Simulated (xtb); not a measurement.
# GFN2-xTB run of CH7PSSi (SMILES C[SiH](P)S)

Aim: the solvation energy at fixed shape (ALPB, acetone) of CH7PSSi at GFN2-xTB, from 2 runs. 

The results are computed with xtb 6.7.1 later snapshot.

### Step 1. The system as given

CH7PSSi has 11 atoms, charge 0, and is taken as a singlet. SMILES: `C[SiH](P)S`. Geometry: relaxed at GFN2-xTB. This is one conformer, not always the lowest.

Bond lengths: C1–Si2 1.902 Å, Si2–P3 2.250 Å, Si2–S4 2.164 Å, C1–H5 1.088 Å, C1–H6 1.086 Å, C1–H7 1.086 Å, Si2–H8 1.466 Å, P3–H9 1.381 Å, P3–H10 1.383 Å, S4–H11 1.323 Å. Some angles: C1–Si2–P3 115.8°, C1–Si2–S4 106.2°, P3–Si2–S4 107.8°, C1–Si2–H8 111.6°, P3–Si2–H8 107.6°, S4–Si2–H8 107.4°, Si2–C1–H5 111.2°, Si2–C1–H6 111.1°, Si2–C1–H7 110.7°, Si2–P3–H9 93.8°.

### Step 2. Energy and one-electron properties at GFN2-xTB

mol.xyz reads:

```xyz
11

C     -0.59996000     1.42271000    -0.28715000
Si    -0.46796000    -0.42783000     0.13001000
P      1.46377000    -1.08343000     1.08004000
S     -0.67726000    -1.48710000    -1.74586000
H      0.21002000     1.73792000    -0.94097000
H     -0.56058000     2.02975000     0.61272000
H     -1.53513000     1.63539000    -0.79650000
H     -1.56121000    -0.86393000     1.00445000
H      1.41099000    -0.12126000     2.06868000
H      2.27339000    -0.30088000     0.27640000
H      0.04392000    -2.54133000    -1.40180000
```

Command:

```sh
$ xtb mol.xyz --gfn 2 --esp > run.log 2> xtb.err
```

Log:

```text
* xtb version 6.7.1
[...]
          :  # basis functions                  41          :
[...]
          :  # electrons                        26          :
[...]
          :  Hamiltonian                  GFN2-xTB          :
[...]
          :  net charge                          0          :
          :  unpaired electrons                  0          :
[...]
   *** convergence criteria satisfied after 13 iterations ***
[...]
         ::                     SUMMARY                     ::
         :::::::::::::::::::::::::::::::::::::::::::::::::::::
         :: total energy             -13.215149281442 Eh    ::
         :: gradient norm              0.000711246673 Eh/a0 ::
         :: HOMO-LUMO gap              4.441535364996 eV    ::
         ::.................................................::
         :: SCC energy               -13.332444623406 Eh    ::
         :: -> isotropic ES            0.023920885149 Eh    ::
         :: -> anisotropic ES          0.000165234377 Eh    ::
         :: -> anisotropic XC          0.004029479997 Eh    ::
         :: -> dispersion             -0.007804730292 Eh    ::
         :: repulsion energy           0.117295341964 Eh    ::
         :: add. restraining           0.000000000000 Eh    ::
         :: total charge               0.000000000000 e     ::
         :::::::::::::::::::::::::::::::::::::::::::::::::::::
[...]
        13        2.0000           -0.3823468             -10.4042 (HOMO)
        14                         -0.2191234              -5.9627 (LUMO)
[...]
     #   Z          covCN         q      C6AA      α(0)
     1   6          3.649    -0.192    24.647     7.132
     2  14          3.592     0.505    98.084    19.029
     3  15          2.884    -0.260   172.456    23.597
     4  16          1.799    -0.395   158.484    21.189
     5   1          0.925     0.058     2.219     2.330
     6   1          0.925     0.039     2.459     2.452
     7   1          0.925     0.053     2.286     2.365
     8   1          0.918    -0.051     4.120     3.174
     9   1          0.977     0.027     2.619     2.529
    10   1          0.977     0.049     2.320     2.380
    11   1          0.923     0.167     1.286     1.773
[...]
     #   Z sym  total        # sym  WBO       # sym  WBO       # sym  WBO
 ---------------------------------------------------------------------------
     1   6      3.988 --     6      0.986     7      0.982     5      0.974
                             2      0.914
     2  14      3.728 --     4      0.956     3      0.922     1      0.914
                             8      0.858
     3  15      3.053 --     9      0.985    10      0.972     2      0.922
     4  16      2.054 --     2      0.956    11      0.952
     5   1      0.997 --     1      0.974
     6   1      0.998 --     1      0.986
     7   1      0.997 --     1      0.982
     8   1      0.997 --     2      0.858
     9   1      0.999 --     3      0.985
    10   1      0.998 --     3      0.972
    11   1      0.972 --     4      0.952
[...]
molecular dipole:
                 x           y           z       tot (Debye)
 q only:       -0.164       0.473       0.458
   full:        0.110       0.822       0.750       2.842
molecular quadrupole (traceless):
[...]
          | TOTAL ENERGY              -13.215149281442 Eh   |
          | GRADIENT NORM               0.000711246673 Eh/α |
          | HOMO-LUMO GAP               4.441535364996 eV   |
           -------------------------------------------------
[...]
```

Standard error:

```text
normal termination of xtb
```

Run time: 0.96 s. Hardware: 1 thread of Arm Neoverse V2, shared host.

Atomic charges (e):

```csv
atom,Mulliken
C1,-0.192
Si2,+0.505
P3,-0.260
S4,-0.395
H5,+0.058
H6,+0.039
H7,+0.053
H8,-0.051
H9,+0.027
H10,+0.049
H11,+0.167
```

### Step 3. The charge distribution at GFN2-xTB (ALPB acetone)

geom.xyz reads:

```xyz
11

C     -0.59996     1.42271    -0.28715
Si    -0.46796    -0.42783     0.13001
P      1.46377    -1.08343     1.08004
S     -0.67726    -1.48710    -1.74586
H      0.21002     1.73792    -0.94097
H     -0.56058     2.02975     0.61272
H     -1.53513     1.63539    -0.79650
H     -1.56121    -0.86393     1.00445
H      1.41099    -0.12126     2.06868
H      2.27339    -0.30088     0.27640
H      0.04392    -2.54133    -1.40180
```

Command:

```sh
$ xtb geom.xyz --alpb acetone --uhf 0 --esp --gfn 2 > geom.out
```

Log:

```text
* xtb version 6.7.1
[...]
      * Solvation model:               ALPB
        Solvent                        acetone
[...]
        Solvent mass                       5.8080E+01 g/mol
[...]
          :  # basis functions                  41          :
[...]
          :  # electrons                        26          :
[...]
          :  Hamiltonian                  GFN2-xTB          :
[...]
          :  net charge                          0          :
          :  unpaired electrons                  0          :
[...]
   *** convergence criteria satisfied after 14 iterations ***
[...]
         ::                     SUMMARY                     ::
         :::::::::::::::::::::::::::::::::::::::::::::::::::::
         :: total energy             -13.226062031077 Eh    ::
         :: w/o Gsasa/hb/shift       -13.216136047763 Eh    ::
         :: gradient norm              0.003829373190 Eh/a0 ::
         :: HOMO-LUMO gap              4.473157270863 eV    ::
         ::.................................................::
         :: SCC energy               -13.343357373041 Eh    ::
         :: -> isotropic ES            0.026145830194 Eh    ::
         :: -> anisotropic ES         -0.000146622352 Eh    ::
         :: -> anisotropic XC          0.003587594256 Eh    ::
         :: -> dispersion             -0.007737533533 Eh    ::
         :: -> Gsolv                  -0.011199256967 Eh    ::
         ::    -> Gelec               -0.001273273653 Eh    ::
         ::    -> Gsasa               -0.014726096671 Eh    ::
         ::    -> Ghb                 -0.001124027907 Eh    ::
         ::    -> Gshift               0.005924141264 Eh    ::
[...]
        13        2.0000           -0.3811599             -10.3719 (HOMO)
        14                         -0.2167744              -5.8987 (LUMO)
[...]
     #   Z          covCN         q      C6AA      α(0)
     1   6          3.649    -0.201    24.834     7.159
     2  14          3.592     0.511    97.924    19.013
     3  15          2.884    -0.281   173.465    23.666
     4  16          1.799    -0.434   160.347    21.313
     5   1          0.925     0.068     2.104     2.269
     6   1          0.925     0.052     2.291     2.367
     7   1          0.925     0.062     2.181     2.310
     8   1          0.918    -0.051     4.111     3.171
     9   1          0.977     0.033     2.534     2.488
    10   1          0.977     0.057     2.229     2.333
    11   1          0.923     0.182     1.192     1.708
[...]
     #   Z sym  total        # sym  WBO       # sym  WBO       # sym  WBO
 ---------------------------------------------------------------------------
     1   6      3.989 --     6      0.982     7      0.978     5      0.970
                             2      0.926
     2  14      3.717 --     4      0.932     1      0.926     3      0.916
                             8      0.858
     3  15      3.048 --     9      0.985    10      0.972     2      0.916
     4  16      2.024 --    11      0.947     2      0.932
     5   1      0.995 --     1      0.970
     6   1      0.997 --     1      0.982
     7   1      0.996 --     1      0.978
     8   1      0.997 --     2      0.858
     9   1      0.999 --     3      0.985
    10   1      0.997 --     3      0.972
    11   1      0.967 --     4      0.947
[...]
molecular dipole:
                 x           y           z       tot (Debye)
 q only:       -0.154       0.624       0.521
   full:        0.115       0.895       0.775       3.024
molecular quadrupole (traceless):
[...]
          | TOTAL ENERGY              -13.226062031077 Eh   |
          | GRADIENT NORM               0.003829373190 Eh/α |
          | HOMO-LUMO GAP               4.473157270863 eV   |
           -------------------------------------------------
[...]
```

Standard error:

```text
normal termination of xtb
```

It took 0.95 s on 1 thread of Arm Neoverse V2, shared host.

Atomic charges (e):

```csv
atom,Mulliken
C1,-0.201
Si2,+0.511
P3,-0.281
S4,-0.434
H5,+0.068
H6,+0.052
H7,+0.062
H8,-0.051
H9,+0.033
H10,+0.057
H11,+0.182
```

### Step 4. Outcome

Level: GFN2-xTB.

```
                                        quantity          value
                         gas phase: total energy   -13.21515 Eh
                        gas phase: dipole moment         2.84 D
                          gas phase: HOMO energy      -10.40 eV
                          gas phase: LUMO energy       -5.96 eV
                        gas phase: HOMO–LUMO gap        4.44 eV
                    gas phase: dispersion energy  -20.49 kJ/mol
       gas phase: mean polarisability (D4 model)     87.9 bohr³
                     ALPB, acetone: total energy   -13.22606 Eh
                    ALPB, acetone: dipole moment         3.02 D
                      ALPB, acetone: HOMO energy      -10.37 eV
                      ALPB, acetone: LUMO energy       -5.90 eV
                    ALPB, acetone: HOMO–LUMO gap        4.47 eV
                ALPB, acetone: dispersion energy  -20.31 kJ/mol
       ALPB, acetone: solvent term in the energy   -29.4 kJ/mol
   ALPB, acetone: mean polarisability (D4 model)     87.8 bohr³
energy change from gas to solvent at fixed shape      -0.297 eV
```

In words: The solvent model (ALPB, acetone) lowers the energy by 0.30 eV (−28.7 kJ/mol) at the same shape.
